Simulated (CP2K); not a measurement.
**GeH2ClF (SMILES [F][GeH2][Cl]) at PM3**

Aim: the vertical ionisation energy of GeH2ClF at PM3, from 2 runs. 

The results are computed with CP2K 2026.2.

8 further runs of the same task are left out: 8 set aside as unsound or not needed. Runs told in other sessions of the task aren't counted.

### 1 Starting point

The species is GeH2ClF (5 atoms), meant as a singlet with charge 0. As SMILES, `[F][GeH2][Cl]`. The shape is that of a PBE0-D4/def2-TZVP optimisation.

Bond lengths: F1–Ge2 1.730 Å, Ge2–Cl3 2.133 Å, Ge2–H4 1.528 Å, Ge2–H5 1.528 Å. Angles: F1–Ge2–Cl3 106.4°, F1–Ge2–H4 107.1°, F1–Ge2–H5 107.1°, Cl3–Ge2–H4 109.1°, Cl3–Ge2–H5 109.1°, H4–Ge2–H5 117.4°.

### 2 The energy at PM3

The input, gas.inp:

```
&GLOBAL
   PROJECT gas
   RUN_TYPE ENERGY
   PRINT_LEVEL MEDIUM
&END GLOBAL

&FORCE_EVAL
   METHOD QUICKSTEP
   &DFT
      ! Quickstep
      &QS
         METHOD PM3
         EPS_DEFAULT 1.0E-10
         &SE
            &COULOMB
               CUTOFF [angstrom] 50
               RC_RANGE [angstrom] 0
            &END COULOMB
            &EXCHANGE
               CUTOFF [angstrom] 50
               RC_RANGE [angstrom] 0
            &END EXCHANGE
         &END SE
      &END QS
      ! cluster boundary conditions
      &POISSON
         PERIODIC NONE
         POISSON_SOLVER ANALYTIC
      &END POISSON
      &SCF
         SCF_GUESS ATOMIC
         EPS_SCF 1.0E-06
         MAX_SCF 50
         &OT
            MINIMIZER DIIS
            PRECONDITIONER FULL_ALL
         &END OT
         &OUTER_SCF
            EPS_SCF 1.0E-06
            MAX_SCF 5
         &END OUTER_SCF
      &END SCF
      ! extra output
      &PRINT
         &MOMENTS
            PERIODIC F
            REFERENCE COM
            MAX_MOMENT 1
         &END MOMENTS
         &MO_CUBES
            NLUMO 5
            NHOMO -1
            WRITE_CUBE F
         &END MO_CUBES
         &HIRSHFELD OFF
         &END HIRSHFELD
      &END PRINT
   &END DFT
   &SUBSYS
      &CELL
         ABC 12.9 12.6 12.5
         PERIODIC NONE
      &END CELL
      &COORD
         F     -0.242000    -0.508000     1.588600
         Ge     0.139900    -0.089200    -0.045500
         Cl    -1.390300     1.244900    -0.698900
         H      0.067600    -1.375500    -0.867400
         H      1.474700     0.654200    -0.018300
      &END COORD
      &TOPOLOGY
         &CENTER_COORDINATES
         &END CENTER_COORDINATES
      &END TOPOLOGY
   &END SUBSYS
&END FORCE_EVAL
```

Started as:

```console
$ OMP_NUM_THREADS=1 cp2k.psmp -i gas.inp > gas.out 2>&1
```

The log of the run:

```text
CP2K| version string:                                       CP2K version 2026.2
[...]
 GLOBAL| Method name                                                        CP2K
[...]
 GLOBAL| Run type                                                         ENERGY
[...]
                             - Atoms:                                          5
[...]
                             - Spherical basis functions:                     14
[...]
 Number of electrons:                                                         20
[...]
     1 OT DIIS     0.15E+00    0.0     0.24563456       -30.7217632219 -3.07E+01
[...]
    21 OT DIIS     0.15E+00    0.0     0.00000074       -32.2251100929 -4.09E-11
  *** SCF run converged in    21 steps ***
  Core-core repulsion energy [eV]:                            708.66747607179434
  Core Hamiltonian energy [eV]:                             -1429.00299321966281
  Two-electron integral energy [eV]:                         -313.10864682062532
  Electronic energy [eV]:                                   -1585.55731662997528
  Total energy [eV]:                                         -876.88984055818116
  Atomic reference energy [eV]:                               873.35043252855235
  Heat of formation [kcal/mol]:                               -81.62069463065474
[...]
 SE_DIPOLE| Moment [Debye]         -2.00457144       0.91812594       1.12736385
 SE_DIPOLE| Derivative [a.u.]       0.00000000       0.00000000       0.00000000
 *** WARNING in qs_scf_post_se.F:140 :: Printing of MO cube files not ***
 *** implemented for Semi-Empirical method.                           ***
 ENERGY| Total FORCE_EVAL ( QS ) energy [hartree]            -32.225110092918108
[...]
```

Wall time 0.32 s (1 thread of Arm Neoverse V2, shared host).

### 3 The doublet cation, same level

The input, run.inp:

```
&GLOBAL
    PROJECT run
    RUN_TYPE ENERGY
    PRINT_LEVEL MEDIUM
&END GLOBAL

&FORCE_EVAL
    METHOD QUICKSTEP
    &DFT
        CHARGE 1
        MULTIPLICITY 2
        UKS T
        # Quickstep
        &QS
            METHOD PM3
            EPS_DEFAULT 1.0E-10
            &SE
                &COULOMB
                    CUTOFF [angstrom] 50
                    RC_RANGE [angstrom] 0
                &END COULOMB
                &EXCHANGE
                    CUTOFF [angstrom] 50
                    RC_RANGE [angstrom] 0
                &END EXCHANGE
            &END SE
        &END QS
        &POISSON
            PERIODIC NONE
            POISSON_SOLVER ANALYTIC
        &END POISSON
        &SCF
            SCF_GUESS ATOMIC
            EPS_SCF 1.0E-06
            MAX_SCF 50
            &OT
                MINIMIZER DIIS
                PRECONDITIONER FULL_ALL
            &END OT
            &OUTER_SCF
                EPS_SCF 1.0E-06
                MAX_SCF 5
            &END OUTER_SCF
        &END SCF
        # extra output
        &PRINT
            &MOMENTS
                PERIODIC F
                REFERENCE COM
                MAX_MOMENT 1
            &END MOMENTS
            &MO_CUBES
                NLUMO 5
                NHOMO -1
                WRITE_CUBE F
            &END MO_CUBES
            &HIRSHFELD OFF
            &END HIRSHFELD
        &END PRINT
    &END DFT
    &SUBSYS
        # vacuum box
        &CELL
            ABC 12.9 12.6 12.5
            PERIODIC NONE
        &END CELL
        &COORD
            F     -0.242000    -0.508000     1.588600
            Ge     0.139900    -0.089200    -0.045500
            Cl    -1.390300     1.244900    -0.698900
            H      0.067600    -1.375500    -0.867400
            H      1.474700     0.654200    -0.018300
        &END COORD
        &TOPOLOGY
            &CENTER_COORDINATES
            &END CENTER_COORDINATES
        &END TOPOLOGY
    &END SUBSYS
&END FORCE_EVAL
```

Started as:

```console
$ OMP_NUM_THREADS=1 cp2k.psmp -i run.inp > run.out 2>&1
```

The log of the run:

```text
CP2K| version string:                                       CP2K version 2026.2
[...]
 GLOBAL| Method name                                                        CP2K
[...]
 GLOBAL| Run type                                                         ENERGY
[...]
                             - Atoms:                                          5
[...]
                             - Spherical basis functions:                     14
[...]
 Number of electrons:                                                         10
[...]
     1 OT DIIS     0.15E+00    0.0     0.12885627       -30.3475286495 -3.03E+01
[...]
     6 OT DIIS     0.15E+00    0.0     0.00000088       -31.8358928299 -1.89E-09
  *** SCF run converged in     6 steps ***
  Core-core repulsion energy [eV]:                            708.66747607179434
  Core Hamiltonian energy [eV]:                             -1381.54825955093315
  Two-electron integral energy [eV]:                         -386.83583346528587
  Electronic energy [eV]:                                   -1574.96617628357603
  Total energy [eV]:                                         -866.29870021178181
  Atomic reference energy [eV]:                               873.35043252855235
  Heat of formation [kcal/mol]:                               162.61682327273698
[...]
 SE_DIPOLE| Moment [Debye]          0.79782156      -2.03759108       3.54935988
 SE_DIPOLE| Derivative [a.u.]       0.00000000       0.00000000       0.00000000
 *** WARNING in qs_scf_post_se.F:140 :: Printing of MO cube files not ***
 *** implemented for Semi-Empirical method.                           ***
 ENERGY| Total FORCE_EVAL ( QS ) energy [hartree]            -31.835892829943532
[...]
```

Wall time 0.8 s (1 thread of Arm Neoverse V2, shared host).

### 4 Summary of results

At PM3:

```
                                          quantity           value
                     singlet GeH2ClF: total energy    -32.22511 Eh
                    singlet GeH2ClF: dipole moment          2.48 D
                singlet GeH2ClF: heat of formation  -81.6 kcal/mol
                      doublet cation: total energy    -31.83589 Eh
                 doublet cation: heat of formation  162.6 kcal/mol
vertical ionisation energy (to the doublet cation)       10.591 eV
```

**Reading.** Removing an electron at fixed nuclei costs 10.59 eV (1022 kJ/mol).
